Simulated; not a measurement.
# SnC2: lattice vibrations and screening, part 3 of 4

Aim: for SnC2, relax the cell, relax to small forces and stress, compute the phonons at Γ and, if it has a gap, its response to an electric field and read the electric field gradients at the nuclei.

DFT PBEsol, scalar-relativistic, plane waves, PAW. This is a trial structure built by rule; it need not be a known or stable form of this composition.

### 5 A stricter relaxation, with the smearing for a metal

Response functions are second derivatives at a minimum, so forces and stress are first brought close to zero on the mesh and occupations that the response runs use.

The input, input.yaml:

```yaml
crystal:
  lattice:
    - [-1.6922695351, 2.1470136689, 2.8623080921]
    - [1.6922695351, -2.1470136689, 2.8623080921]
    - [1.6922695351, 2.1470136689, -2.8623080921]
  atoms:
    - { symbol: Sn, position: [0.0, 0.0, 0.0] }
    - { symbol: C, position: [0.34496213, 0.5, 0.84496213] }
    - { symbol: C, position: [0.65503787, 0.5, 0.15503787] }
basis:
  ecutwfc: 420
kpoints:
  mp_grid: { grid: [16, 16, 16] }
hamiltonian:
  xc: pbesol
scf:
  occupations: { method: fermi_dirac, width: 0.15 }
output:
  forces: true
  stress: true
  eigenvalues: true
relax:
  adjacent_minimum: "off"
  f_tol: 0.001
  max_steps: 60
  cell: { stress_tol: 0.01 }
```

Output:

```text
Warning: RAYON_NUM_THREADS=1 ignored (pool sized by the plan → 1); use --threads N
Engine: dft, aarch64-unknown-linux-gnu
Pseudopotentials: kind: paw
Pseudopotential: Sn, paw, valence charge 14, recommended cutoff 420 eV (normal), Sn.paw
Pseudopotential: C, paw, valence charge 4, recommended cutoff 420 eV (normal), C.paw
Functional definition: PBEsol
  exchange = pbesol_x
  correlation = pbesol_c
Crystal: 3 atoms, lattice volume = 41.599 Å³
Basis set: ecut = 420 eV, 827 PW (Γ), exchange–correlation on 54×54×54 points (8 copies of the dense FFT grid, shifted against one another)
Bands: 15, of which v1, the nominal top of the filled ones, is band 11 counted from 1 (10 counted from 0)
Symmetry: 8 space group operations
Space group: Immm (ITA 71), of the structure as read, at distance tolerance 3.5e-5 Å
k-points: 621 of 4096
Non-local potential: Sn, projectors of the file, l = 0: 2, l = 1: 2, l = 2: 2, l = 3: 2
Non-local potential: C, projectors of the file, l = 0: 2, l = 1: 2, l = 2: 1
PAW form: soft (Blöchl's): semilocal exchange-correlation on the pseudo side does not see the compensation charge
PAW frozen core: Sn, regenerated for the run's functional, and the local potential with it (the file was generated under x = pbe(κ = 0.804, μ = 0.2195149727645171), c = pbe(β = 0.06672455060314922))
PAW frozen core: C, regenerated for the run's functional, and the local potential with it (the file was generated under x = pbe(κ = 0.804, μ = 0.2195149727645171), c = pbe(β = 0.06672455060314922))
PAW one-centre angular grid: Sn, 590 points (default); XC on 64 Gauss nodes
PAW one-centre angular grid: C, 110 points (default); XC on 64 Gauss nodes
Initial density: superposition of atomic densities (neutral atoms: chi_scale 0, normalization atom), corrected by the library's trained network
Initial wavefunctions: pseudopotential atomic-orbital guess
Functional: x = pbesol(κ = 0.804, μ = 0.12345679012345678), c = pbesol(β = 0.046)
SCF iter   1: F=—  HF=-6439.571098 eV  |F-HF|=—  |Δ(HF+E_count)|=         —  Δρ=6.71e-3  dr2=1.58e-2  ethr=1.77e-3  ⟨swp⟩=5.2  Hψ=50380  notcnv=0
preconditioner: auto → Kerker (q_TF=auto, 2.453 Å⁻¹)  [metal: Δε(μ)=0.009 eV  Ē_g=17.418 eV  σ=0.150 eV  W_gap=0.01  n_scr=14 (ndim 8)  ℏωp=27.0 eV  f_vac=0.000  D(μ)=0.88/eV (n_scr^D=4)]
SCF iter   2: F=—  HF=-6439.566471 eV  |F-HF|=—  |Δ(HF+E_count)|=   4.63e-3  Δρ=3.54e-3  dr2=4.13e-3  ethr=7.19e-5  ⟨swp⟩=1.0  Hψ=14292  notcnv=0
SCF iter   3: F=—  HF=-6439.565698 eV  |F-HF|=—  |Δ(HF+E_count)|=   7.73e-4  Δρ=7.12e-4  dr2=1.17e-4  ethr=1.88e-5  ⟨swp⟩=2.0  Hψ=16153  notcnv=0
SCF iter   4: F=—  HF=-6439.565723 eV  |F-HF|=—  |Δ(HF+E_count)|=   2.55e-5  Δρ=2.71e-4  dr2=2.59e-5  ethr=5.32e-7  ⟨swp⟩=2.0  Hψ=16034  notcnv=0
SCF iter   5: F=—  HF=-6439.565708 eV  |F-HF|=—  |Δ(HF+E_count)|=   1.54e-5  Δρ=1.03e-4  dr2=4.07e-6  ethr=1.18e-7  ⟨swp⟩=2.1  Hψ=13971  notcnv=0
SCF iter   6: F=—  HF=-6439.565708 eV  |F-HF|=—  |Δ(HF+E_count)|=   1.95e-7  Δρ=3.25e-5  dr2=3.86e-7  ethr=1.85e-8  ⟨swp⟩=2.0  Hψ=15911  notcnv=0
SCF iter   7: F=-6439.565708 eV  HF=-6439.565708 eV  |F-HF|=4.60e-9  |Δ(HF+E_count)|=   2.28e-8  Δρ=7.77e-6  dr2=2.22e-8  ethr=4.55e-10  ⟨swp⟩=6.0  Hψ=40851  notcnv=0
SCF 1 converged in 7 iterations: F = -6439.565708 eV  dr2 = 2.22e-8
relax step   1: F+E_penalty+E_count = -6439.56570784 eV  Δ(F+E_penalty+E_count) = +0.000e0 eV  max|allowed force component| = 6.097e-2 eV/Å  Δτ_max = 0.0000 Å  P = +0.069 GPa  Ω = 41.599 Å³  (7 SCF iters, dr2 threshold 1.00e-7 eV, accepted)
Crystal: 3 atoms, lattice volume = 41.555 Å³
Initial density: handed on by an earlier stage of this run
Initial wavefunctions: those handed on with the density
iter 1 solved again at ethr=1.84e-7 eV; its pass at ethr=3.10e-3 eV (dr2=4.04e-5 eV) is discarded
SCF iter   1: F=—  HF=-6439.565844 eV  |F-HF|=—  |Δ(HF+E_count)|=         —  Δρ=3.67e-4  dr2=5.00e-5  ethr=1.84e-7  ⟨swp⟩=3.0  Hψ=65647  notcnv=0
preconditioner: auto → Kerker (q_TF=auto, 2.454 Å⁻¹)  [metal: Δε(μ)=0.006 eV  Ē_g=17.452 eV  σ=0.150 eV  W_gap=0.01  n_scr=14 (ndim 8)  ℏωp=27.0 eV  f_vac=0.000  D(μ)=0.90/eV (n_scr^D=4)]
SCF iter   2: F=—  HF=-6439.565836 eV  |F-HF|=—  |Δ(HF+E_count)|=   8.07e-6  Δρ=2.17e-4  dr2=2.06e-5  ethr=1.84e-7  ⟨swp⟩=1.0  Hψ=9322  notcnv=0
SCF iter   3: F=—  HF=-6439.565830 eV  |F-HF|=—  |Δ(HF+E_count)|=   6.30e-6  Δρ=3.23e-5  dr2=5.86e-7  ethr=9.36e-8  ⟨swp⟩=2.0  Hψ=12346  notcnv=0
SCF iter   4: F=-6439.565830 eV  HF=-6439.565830 eV  |F-HF|=9.94e-9  |Δ(HF+E_count)|=   5.61e-8  Δρ=1.08e-5  dr2=5.08e-8  ethr=1.06e-9  ⟨swp⟩=6.1  Hψ=43958  notcnv=0
SCF 2 converged in 4 iterations: F = -6439.565830 eV  dr2 = 5.08e-8
relax step   2: F+E_penalty+E_count = -6439.56582994 eV  Δ(F+E_penalty+E_count) = -1.221e-4 eV  max|allowed force component| = 2.192e-2 eV/Å  Δτ_max = 0.0020 Å  P = +0.034 GPa  Ω = 41.555 Å³  energy of the carried Pulay correction = +8.583e-5 eV  (4 SCF iters, dr2 threshold 2.32e-7 eV, accepted)
Crystal: 3 atoms, lattice volume = 41.587 Å³
Basis set: ecut = 420 eV, 835 PW (Γ), exchange–correlation on 54×54×54 points (8 copies of the dense FFT grid, shifted against one another)
iter 1 solved again at ethr=3.63e-8 eV; its pass at ethr=3.10e-3 eV (dr2=7.99e-6 eV) is discarded
SCF iter   1: F=—  HF=-6439.565951 eV  |F-HF|=—  |Δ(HF+E_count)|=         —  Δρ=1.98e-4  dr2=9.31e-6  ethr=3.63e-8  ⟨swp⟩=3.0  Hψ=65880  notcnv=0
preconditioner: auto → Kerker (q_TF=auto, 2.454 Å⁻¹)  [metal: Δε(μ)=0.002 eV  Ē_g=17.449 eV  σ=0.150 eV  W_gap=0.00  n_scr=14 (ndim 8)  ℏωp=27.0 eV  f_vac=0.000  D(μ)=0.90/eV (n_scr^D=4)]
SCF iter   2: F=—  HF=-6439.565950 eV  |F-HF|=—  |Δ(HF+E_count)|=   8.88e-7  Δρ=1.08e-4  dr2=2.98e-6  ethr=3.63e-8  ⟨swp⟩=1.0  Hψ=9332  notcnv=0
SCF iter   3: F=-6439.565949 eV  HF=-6439.565949 eV  |F-HF|=5.08e-8  |Δ(HF+E_count)|=   6.48e-7  Δρ=1.38e-5  dr2=1.17e-7  ethr=1.36e-9  ⟨swp⟩=4.4  Hψ=42645  notcnv=0
SCF 3 converged in 3 iterations: F = -6439.565949 eV  dr2 = 1.17e-7
relax step   3: F+E_penalty+E_count = -6439.56594929 eV  Δ(F+E_penalty+E_count) = -1.193e-4 eV  max|allowed force component| = 1.265e-2 eV/Å  Δτ_max = 0.0005 Å  P = -0.006 GPa  Ω = 41.587 Å³  energy of the carried Pulay correction = +2.286e-5 eV  (3 SCF iters, dr2 threshold 3.00e-7 eV, accepted)
Crystal: 3 atoms, lattice volume = 41.566 Å³
iter 1 solved again at ethr=1.88e-8 eV; its pass at ethr=3.10e-3 eV (dr2=4.14e-6 eV) is discarded
SCF iter   1: F=—  HF=-6439.566013 eV  |F-HF|=—  |Δ(HF+E_count)|=         —  Δρ=9.99e-5  dr2=3.63e-6  ethr=1.88e-8  ⟨swp⟩=3.2  Hψ=65567  notcnv=0
preconditioner: auto → Kerker (q_TF=auto, 2.454 Å⁻¹)  [metal: Δε(μ)=0.004 eV  Ē_g=17.449 eV  σ=0.150 eV  W_gap=0.01  n_scr=14 (ndim 8)  ℏωp=27.0 eV  f_vac=0.000  D(μ)=0.90/eV (n_scr^D=4)]
SCF iter   2: F=—  HF=-6439.566012 eV  |F-HF|=—  |Δ(HF+E_count)|=   2.43e-7  Δρ=5.33e-5  dr2=1.01e-6  ethr=1.65e-8  ⟨swp⟩=1.6  Hψ=11322  notcnv=0
SCF iter   3: F=—  HF=-6439.566012 eV  |F-HF|=—  |Δ(HF+E_count)|=   2.66e-7  Δρ=8.94e-6  dr2=4.58e-8  ethr=4.59e-9  ⟨swp⟩=2.0  Hψ=13009  notcnv=0
SCF iter   4: F=-6439.566012 eV  HF=-6439.566012 eV  |F-HF|=3.46e-11  |Δ(HF+E_count)|=   1.25e-9  Δρ=2.25e-6  dr2=3.24e-9  ethr=1.22e-10  ⟨swp⟩=5.0  Hψ=31709  notcnv=0
SCF 4 converged in 4 iterations: F = -6439.566012 eV  dr2 = 3.24e-9
relax step   4: F+E_penalty+E_count = -6439.56601219 eV  Δ(F+E_penalty+E_count) = -6.291e-5 eV  max|allowed force component| = 1.464e-3 eV/Å  Δτ_max = 0.0001 Å  P = +0.017 GPa  Ω = 41.566 Å³  energy of the carried Pulay correction = +6.532e-5 eV  (4 SCF iters, dr2 threshold 2.68e-8 eV, accepted)
Crystal: 3 atoms, lattice volume = 41.561 Å³
iter 1 solved again at ethr=9.76e-8 eV; its pass at ethr=3.10e-3 eV (dr2=2.15e-5 eV) is discarded
SCF iter   1: F=—  HF=-6439.565998 eV  |F-HF|=—  |Δ(HF+E_count)|=         —  Δρ=2.45e-4  dr2=2.42e-5  ethr=9.76e-8  ⟨swp⟩=2.0  Hψ=62325  notcnv=0
preconditioner: auto → Kerker (q_TF=auto, 2.454 Å⁻¹)  [metal: Δε(μ)=0.005 eV  Ē_g=17.446 eV  σ=0.150 eV  W_gap=0.01  n_scr=14 (ndim 8)  ℏωp=27.0 eV  f_vac=0.000  D(μ)=0.90/eV (n_scr^D=4)]
SCF iter   2: F=—  HF=-6439.565993 eV  |F-HF|=—  |Δ(HF+E_count)|=   4.65e-6  Δρ=1.17e-4  dr2=4.82e-6  ethr=9.76e-8  ⟨swp⟩=2.2  Hψ=11808  notcnv=0
SCF iter   3: F=—  HF=-6439.565990 eV  |F-HF|=—  |Δ(HF+E_count)|=   3.16e-6  Δρ=1.56e-5  dr2=7.18e-8  ethr=2.19e-8  ⟨swp⟩=2.0  Hψ=13016  notcnv=0
SCF iter   4: F=—  HF=-6439.565990 eV  |F-HF|=—  |Δ(HF+E_count)|=   1.52e-8  Δρ=3.45e-6  dr2=8.45e-9  ethr=2.56e-11  ⟨swp⟩=6.3  Hψ=39632  notcnv=0
SCF iter   5: F=-6439.565990 eV  HF=-6439.565990 eV  |F-HF|=2.28e-10  |Δ(HF+E_count)|=   1.01e-9  Δρ=1.31e-6  dr2=1.22e-9  ethr=2.56e-11  ⟨swp⟩=5.0  Hψ=31632  notcnv=0
SCF 5 converged in 5 iterations: F = -6439.565990 eV  dr2 = 1.22e-9
relax step   5: F+E_penalty+E_count = -6439.56599001 eV  Δ(F+E_penalty+E_count) = +2.219e-5 eV  max|allowed force component| = 4.895e-2 eV/Å  Δτ_max = 0.0002 Å  P = -0.129 GPa  Ω = 41.561 Å³  energy of the carried Pulay correction = +7.391e-5 eV  (5 SCF iters, dr2 threshold 5.63e-9 eV, rejected (line search))
Crystal: 3 atoms, lattice volume = 41.562 Å³
iter 1 solved again at ethr=8.75e-8 eV; its pass at ethr=3.10e-3 eV (dr2=1.92e-5 eV) is discarded
SCF iter   1: F=—  HF=-6439.566029 eV  |F-HF|=—  |Δ(HF+E_count)|=         —  Δρ=2.31e-4  dr2=2.15e-5  ethr=8.75e-8  ⟨swp⟩=2.2  Hψ=62150  notcnv=0
preconditioner: auto → Kerker (q_TF=auto, 2.454 Å⁻¹)  [metal: Δε(μ)=0.001 eV  Ē_g=17.448 eV  σ=0.150 eV  W_gap=0.00  n_scr=14 (ndim 8)  ℏωp=27.0 eV  f_vac=0.000  D(μ)=0.90/eV (n_scr^D=4)]
SCF iter   2: F=—  HF=-6439.566026 eV  |F-HF|=—  |Δ(HF+E_count)|=   3.43e-6  Δρ=1.11e-4  dr2=4.41e-6  ethr=8.75e-8  ⟨swp⟩=2.1  Hψ=11940  notcnv=0
SCF iter   3: F=—  HF=-6439.566021 eV  |F-HF|=—  |Δ(HF+E_count)|=   4.62e-6  Δρ=1.36e-5  dr2=5.50e-8  ethr=2.01e-8  ⟨swp⟩=2.0  Hψ=13017  notcnv=0
SCF iter   4: F=—  HF=-6439.566022 eV  |F-HF|=—  |Δ(HF+E_count)|=   8.63e-7  Δρ=2.96e-6  dr2=5.91e-9  ethr=2.50e-10  ⟨swp⟩=2.1  Hψ=13343  notcnv=0
SCF iter   5: F=—  HF=-6439.566022 eV  |F-HF|=—  |Δ(HF+E_count)|=  5.47e-10  Δρ=1.09e-6  dr2=7.90e-10  ethr=2.69e-11  ⟨swp⟩=2.5  Hψ=16059  notcnv=0
SCF iter   6: F=—  HF=-6439.566022 eV  |F-HF|=—  |Δ(HF+E_count)|=  4.55e-12  Δρ=2.56e-7  dr2=2.92e-11  ethr=3.59e-12  ⟨swp⟩=2.4  Hψ=14685  notcnv=0
SCF iter   7: F=—  HF=-6439.566022 eV  |F-HF|=—  |Δ(HF+E_count)|=  1.09e-11  Δρ=5.55e-8  dr2=1.47e-12  ethr=1.00e-12  ⟨swp⟩=1.0  Hψ=9315  notcnv=0
SCF iter   8: F=-6439.566022 eV  HF=-6439.566022 eV  |F-HF|=1.82e-12  |Δ(HF+E_count)|=  7.28e-12  Δρ=1.43e-8  dr2=6.08e-14  ethr=1.00e-12  ⟨swp⟩=5.7  Hψ=33780  notcnv=0
SCF 6 converged in 8 iterations: F = -6439.566022 eV  dr2 = 6.08e-14
relax step   6: F+E_penalty+E_count = -6439.56602217 eV  Δ(F+E_penalty+E_count) = -9.973e-6 eV  max|allowed force component| = 1.703e-5 eV/Å  Δτ_max = 0.0001 Å  P = -0.003 GPa  Ω = 41.562 Å³  energy of the carried Pulay correction = +7.269e-5 eV  (8 SCF iters, accepted)
Initial wavefunctions: pseudopotential atomic-orbital guess (no wavefunctions were taken with the density)
iter 1 solved again at ethr=2.22e-7 eV; its pass at ethr=3.10e-3 eV (dr2=4.89e-5 eV) is discarded
SCF iter   1: F=—  HF=-6439.565953 eV  |F-HF|=—  |Δ(HF+E_count)|=         —  Δρ=1.32e-5  dr2=8.63e-9  ethr=2.22e-7  ⟨swp⟩=2.3  Hψ=71610  notcnv=0
eigensolver tolerance schedule: the retry pair's looser diagonalisation over-reported the residual by 5667.83 of it (diagonalisation noise at 0.69 of the residual, at the tolerance the schedule requests for it); recorded, not acted on — ethr = c·dr2/N_el stays at c = 1.0e-1
preconditioner: auto → Kerker (q_TF=auto, 2.454 Å⁻¹)  [metal: Δε(μ)=0.000 eV  Ē_g=17.448 eV  σ=0.150 eV  W_gap=0.00  n_scr=14 (ndim 8)  ℏωp=27.0 eV  f_vac=0.000  D(μ)=0.90/eV (n_scr^D=4)]
SCF iter   2: F=—  HF=-6439.565953 eV  |F-HF|=—  |Δ(HF+E_count)|=   1.29e-7  Δρ=6.98e-6  dr2=2.09e-9  ethr=3.92e-11  ⟨swp⟩=3.3  Hψ=19858  notcnv=0
SCF iter   3: F=—  HF=-6439.565953 eV  |F-HF|=—  |Δ(HF+E_count)|=   1.12e-8  Δρ=1.37e-6  dr2=1.16e-10  ethr=9.51e-12  ⟨swp⟩=2.2  Hψ=13875  notcnv=0
SCF iter   4: F=—  HF=-6439.565953 eV  |F-HF|=—  |Δ(HF+E_count)|=  3.86e-10  Δρ=2.28e-7  dr2=1.34e-11  ethr=1.00e-12  ⟨swp⟩=2.9  Hψ=16583  notcnv=0
SCF iter   5: F=—  HF=-6439.565953 eV  |F-HF|=—  |Δ(HF+E_count)|=  1.82e-12  Δρ=8.08e-8  dr2=1.67e-12  ethr=1.00e-12  ⟨swp⟩=1.0  Hψ=9315  notcnv=0
SCF iter   6: F=-6439.565953 eV  HF=-6439.565953 eV  |F-HF|=3.64e-12  |Δ(HF+E_count)|=  3.64e-12  Δρ=8.15e-9  dr2=2.40e-14  ethr=1.00e-12  ⟨swp⟩=5.6  Hψ=35232  notcnv=0
SCF 7 converged in 6 iterations: F = -6439.565953 eV  dr2 = 2.40e-14
relax step   7: F+E_penalty+E_count = -6439.56595290 eV  Δ(F+E_penalty+E_count) = +6.927e-5 eV  max|allowed force component| = 4.314e-5 eV/Å  Δτ_max = 0.0000 Å  P = -0.005 GPa  Ω = 41.562 Å³  stress off target by 3.21e-2 GPa  SCF on the basis re-selected at this cell (its energy is not comparable with the rows above)  (6 SCF iters)
basis re-selected at this cell: Δ(F+E_penalty+E_count) = +6.927e-5 eV, ΔP = -0.002 GPa vs the last step (what re-selecting the basis moved, of the pressure what is left beyond the Pulay correction that the steps carried, after the strain that the cell walked since its last selection, with what the two solves' SCF thresholds leave and, on support functions, any second-order correction that the steps lacked; it is no measure of the basis error at this ecutwfc). This SCF's stress stands 3.21e-2 GPa from its target on what of the cell is left free (relax.cell.stress_tol is 1.00e-2 GPa) and its largest allowed force component is 4.31e-5 eV/Å (relax.f_tol is 1.00e-3 eV/Å): not within both, so this SCF does not close the relaxation
Crystal: 3 atoms, lattice volume = 41.545 Å³
iter 1 solved again at ethr=3.18e-9 eV; its pass at ethr=3.10e-3 eV (dr2=7.01e-7 eV) is discarded
SCF iter   1: F=—  HF=-6439.565985 eV  |F-HF|=—  |Δ(HF+E_count)|=         —  Δρ=3.78e-5  dr2=4.45e-7  ethr=3.18e-9  ⟨swp⟩=3.0  Hψ=66320  notcnv=0
SCF iter   2: F=—  HF=-6439.565986 eV  |F-HF|=—  |Δ(HF+E_count)|=   5.61e-7  Δρ=2.11e-5  dr2=1.42e-7  ethr=2.02e-9  ⟨swp⟩=1.0  Hψ=9433  notcnv=0
SCF iter   3: F=—  HF=-6439.565986 eV  |F-HF|=—  |Δ(HF+E_count)|=   2.66e-9  Δρ=4.00e-6  dr2=8.50e-9  ethr=6.46e-10  ⟨swp⟩=2.4  Hψ=12673  notcnv=0
SCF iter   4: F=-6439.565986 eV  HF=-6439.565986 eV  |F-HF|=6.37e-11  |Δ(HF+E_count)|=   2.32e-9  Δρ=1.09e-6  dr2=5.03e-10  ethr=1.17e-11  ⟨swp⟩=5.1  Hψ=32816  notcnv=0
SCF 8 converged in 4 iterations: F = -6439.565986 eV  dr2 = 5.03e-10
relax step   8: F+E_penalty+E_count = -6439.56598594 eV  Δ(F+E_penalty+E_count) = -3.304e-5 eV  max|allowed force component| = 1.388e-4 eV/Å  Δτ_max = 0.0000 Å  P = -0.001 GPa  Ω = 41.545 Å³  energy of the carried Pulay correction = +2.916e-5 eV  (4 SCF iters, dr2 threshold 2.57e-9 eV, accepted)
iter 1 solved again at ethr=2.21e-7 eV; its pass at ethr=3.10e-3 eV (dr2=4.87e-5 eV) is discarded
SCF iter   1: F=—  HF=-6439.565956 eV  |F-HF|=—  |Δ(HF+E_count)|=         —  Δρ=3.17e-6  dr2=1.25e-9  ethr=2.21e-7  ⟨swp⟩=2.4  Hψ=71679  notcnv=0
eigensolver tolerance schedule: the retry pair's looser diagonalisation over-reported the residual by 38973.00 of it (diagonalisation noise at an unbounded share of the residual, at the tolerance the schedule requests for it); recorded, not acted on — ethr = c·dr2/N_el stays at c = 1.0e-1
preconditioner: auto → Kerker (q_TF=auto, 2.454 Å⁻¹)  [metal: Δε(μ)=0.004 eV  Ē_g=17.448 eV  σ=0.150 eV  W_gap=0.01  n_scr=14 (ndim 8)  ℏωp=27.0 eV  f_vac=0.000  D(μ)=0.90/eV (n_scr^D=4)]
SCF iter   2: F=—  HF=-6439.565958 eV  |F-HF|=—  |Δ(HF+E_count)|=   1.16e-6  Δρ=1.77e-6  dr2=5.24e-10  ethr=5.68e-12  ⟨swp⟩=4.1  Hψ=25448  notcnv=0
SCF iter   3: F=—  HF=-6439.565958 eV  |F-HF|=—  |Δ(HF+E_count)|=  2.86e-10  Δρ=1.03e-6  dr2=2.02e-10  ethr=2.38e-12  ⟨swp⟩=1.0  Hψ=9323  notcnv=0
SCF iter   4: F=—  HF=-6439.565958 eV  |F-HF|=—  |Δ(HF+E_count)|=  2.00e-10  Δρ=2.59e-7  dr2=2.04e-11  ethr=1.00e-12  ⟨swp⟩=2.5  Hψ=15093  notcnv=0
SCF iter   5: F=—  HF=-6439.565958 eV  |F-HF|=—  |Δ(HF+E_count)|=  5.46e-12  Δρ=9.69e-8  dr2=2.62e-12  ethr=1.00e-12  ⟨swp⟩=1.0  Hψ=9315  notcnv=0
SCF iter   6: F=-6439.565958 eV  HF=-6439.565958 eV  |F-HF|=9.09e-13  |Δ(HF+E_count)|=  3.64e-12  Δρ=3.62e-8  dr2=4.10e-13  ethr=1.00e-12  ⟨swp⟩=5.7  Hψ=33531  notcnv=0
SCF 9 converged in 6 iterations: F = -6439.565958 eV  dr2 = 4.10e-13
relax step   9: F+E_penalty+E_count = -6439.56595760 eV  Δ(F+E_penalty+E_count) = +2.834e-5 eV  max|allowed force component| = 1.679e-4 eV/Å  Δτ_max = 0.0000 Å  P = -0.002 GPa  Ω = 41.545 Å³  stress off target by 5.47e-3 GPa  SCF on the basis re-selected at this cell (its energy is not comparable with the rows above)  (6 SCF iters)
basis re-selected at this cell: Δ(F+E_penalty+E_count) = +2.834e-5 eV, ΔP = -0.000 GPa vs the last step (what re-selecting the basis moved, of the pressure what is left beyond the Pulay correction that the steps carried, after the strain that the cell walked since its last selection, with what the two solves' SCF thresholds leave and, on support functions, any second-order correction that the steps lacked; it is no measure of the basis error at this ecutwfc). This SCF's stress stands 5.47e-3 GPa from its target on what of the cell is left free (relax.cell.stress_tol is 1.00e-2 GPa) and its largest allowed force component is 1.68e-4 eV/Å (relax.f_tol is 1.00e-3 eV/Å): within both
SCF converged after 6 iterations
Free energy (F): -6439.565958 eV
Harris-Foulkes:  -6439.565958 eV  (|F-HF|=9.09e-13)
Internal energy: -6439.499166 eV  (E = F + TS)
E sigma→0 (E₀):  -6439.532562 eV
Entropy (-TS):   -0.066792 eV (-22.264 meV/atom)
Fermi energy:    10.614479 eV
--- Per-component energies (eV) ---
  E_band       = -72.086069
  E_kinetic    = 360.802902
  E_local      = -1043.149949  (includes V_loc(G=0)·N_el)
  E_nonlocal   = 25.795219
  E_hartree    = 584.521926
  E_xc         = -472.102633
  E_vxc        = -212.472399  (∫ρ·V_xc dr)
  E_paw        = -4258.173753  (= ΣΔE_a)
  E_vpaw       = -372.105704  (= ΣTr[D̂ρ^β])
  E_aug_tail   = 0.000014  (compensation charges beyond the density's cutoff)
  E_ewald      = -1637.519932
  E_core_change = 0.327041  (= ΣΔE_core)
  E_smearing   = -0.066792  (= −TS)
  E_closure    = 0.000000  (closes the sum)
  Σ components = -6439.565958   (vs F -6439.565958, Δ=0.00e0)
--- Forces (eV/Å), atoms counted from 1 ---
  atom   1  Sn     0.00000000     0.00000000    -0.00000000
  atom   2  C      0.00000000    -0.00016794     0.00000000
  atom   3  C      0.00000000     0.00016794     0.00000000
  max |Σ_I F_I| component: 2.71e-20 eV/Å
--- Stress (GPa, compression-positive) ---
        0.001608       0.000000       0.000000
        0.000000      -0.001270       0.000000
        0.000000       0.000000      -0.005470
  P = ⅓ Tr σ = -0.0017 GPa (-0.017 kbar)
--- Band table (eV; the first three rows and the last of 621) ---
  k-point 0: bands = ["-11.5337", "-11.4238", "-11.3883", "-11.3269", "-11.3129", "-5.6377", "1.6765", "3.5678", "6.8161", "7.2266", "11.1220", "12.9067", "13.2867", "13.3676", "17.1458"]
  k-point 1: bands = ["-11.5293", "-11.4226", "-11.3897", "-11.3317", "-11.3098", "-5.5896", "1.5284", "3.7775", "6.7367", "7.1695", "11.0127", "12.5747", "13.1310", "13.5508", "17.2396"]
  k-point 2: bands = ["-11.5178", "-11.4198", "-11.3934", "-11.3458", "-11.3003", "-5.4468", "1.2304", "4.2196", "6.5615", "7.0021", "10.8429", "11.2056", "13.2802", "14.1263", "17.4566"]
  k-point 620: bands = ["-11.5991", "-11.3642", "-11.3609", "-11.3373", "-11.3106", "-4.2835", "1.6749", "2.2351", "3.0861", "5.9207", "11.7342", "14.0582", "14.5711", "15.3637", "16.0377"]
--- Relaxed structure (7 steps of the walk, 6 accepted, 2 SCFs on fresh bases) ---
  F+E_penalty+E_count = -6439.56595760 eV   max|allowed force component| = 1.679e-4 eV/Å   (the final SCF, on the basis selected at the relaxed cell)
  cell:  # Å, volume = 41.5454 Å³
    - [-1.6942753616818513, 2.1507594773895518, 2.8502768774643843]
    - [1.6942753616818513, -2.1507594773895518, 2.8502768774643843]
    - [1.6942753616818513, 2.1507594773895518, -2.8502768774643843]
  atoms:
    - { symbol: Sn, position: [-3.4717477786980107e-20, -3.504474292862533e-37, -3.4717477786980107e-20] }
    - { symbol: C, position: [0.34533561422241615, 0.49999999999999994, 0.8453356142224161] }
    - { symbol: C, position: [0.6546643857775837, 0.49999999999999994, 0.15466438577758373] }
```

Wall time 3 min (1 thread of an Arm CPU, shared host); peak memory 0.63 GiB.

Relaxation path:

```
step  energy from step 1 (eV/cell)  largest force component (eV/Å)  pressure (GPa)  volume (Å³)
   1                        0.0000                          0.0610            0.07        41.60
   2                       -0.0001                          0.0219            0.03        41.56
   3                       -0.0002                          0.0126           -0.01        41.59
   4                       -0.0003                          0.0015            0.02        41.57
   5                       -0.0003                          0.0489           -0.13        41.56
   6                       -0.0003                          0.0000            0.00        41.56
   7                       -0.0002                          0.0000            0.00        41.56
   8                       -0.0003                          0.0001            0.00        41.55
   9                       -0.0002                          0.0002            0.00        41.55
```

Step 1 is the start. Steps 7, 9 each repeat the geometry before them on a plane-wave basis chosen anew, so the energy can jump there without any move.

Lengths and angles in the start's conventional setting:

|  | before | after | change |
| --- | --- | --- | --- |
| a (Å) | 3.385 | 3.389 | +0.1 % |
| b (Å) | 4.294 | 4.302 | +0.2 % |
| c (Å) | 5.725 | 5.701 | -0.4 % |
| volume (Å³/atom) | 13.87 | 13.85 | -0.1 % |
| shortest distance (Å) | 1.331 | 1.331 | -0.1 % |
| space group (0.01 Å) | Immm | Immm | same |

The run keeps the 8 symmetry operations of the start, so it could not have lowered the symmetry.

[end of part 3 of 4]
